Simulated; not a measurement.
## CH6AlNO, SMILES [CH3][Al]([NH2])[OH]: a ladder of methods at one geometry

Run with the program's Python interface.

`ch6alno.xyz`
```text
10

C    -1.13790    0.97960   -0.05040
Al    0.47210   -0.07230   -0.12030
N     0.44370   -1.84190    0.57550
O     2.07990    0.63630   -0.85810
H    -1.48200    1.29050   -1.11300
H    -1.00150    1.96240    0.52470
H    -1.97150    0.43990    0.41830
H    -0.43380   -1.99070    0.98710
H     1.15680   -1.83310    1.42720
H     1.95710    0.37800   -1.78800
```

The script, `methods_ch6alno.py`:
```python
"""One geometry of CH6AlNO, method by method."""

import dft as az

BASIS_SET = "cc-pVDZ"

system = az.Crystal.molecule_from_extxyz("ch6alno.xyz")

setup = system.calculation()
setup = setup.basis(gaussian=BASIS_SET)
setup = setup.accuracy("high")

methods = ["mp2", "ccsd", "ccsd_t"]
reports = [setup.correlation(m).run(threads=1, backend="cpu").report for m in methods]
print(f"Hartree-Fock reference {reports[0]['reference_energy_ev'] / 27.211386246:.6f} Ha")
best = reports[-1]["free_energy_ev"] - reports[-1]["reference_energy_ev"]
for method, each in zip(methods, reports):
    gained = each["free_energy_ev"] - each["reference_energy_ev"]
    print(f"{method:8s} total {each['free_energy_ev'] / 27.211386246:.6f} Ha  correlation {gained:9.4f} eV  ({100 * gained / best:.1f} % of the last)")
```

Running `python methods_ch6alno.py` prints:
```text
Hartree-Fock reference -412.649917 Ha
mp2      total -413.235894 Ha  correlation  -15.9453 eV  (91.8 % of the last)
ccsd     total -413.271853 Ha  correlation  -16.9237 eV  (97.4 % of the last)
ccsd_t   total -413.288192 Ha  correlation  -17.3684 eV  (100.0 % of the last)
```

The settings weren't tested for convergence. The geometry is a force-field or estimated start, not a minimum of this method, and the basis set is short of its limit. A lower total doesn't mark the better method: functionals have no common bound, and MP2 and coupled cluster aren't variational. Inner cores stay frozen, so this is valence correlation. For Al to Cl the sets with a tight d function, cc-pV(X+d)Z, are usual. The whole script took 45 s on 1 thread of Arm Neoverse V1, on a shared host, peak memory 0.62 GiB.

(Lines on the test bed's own set-up are left out of the output.)
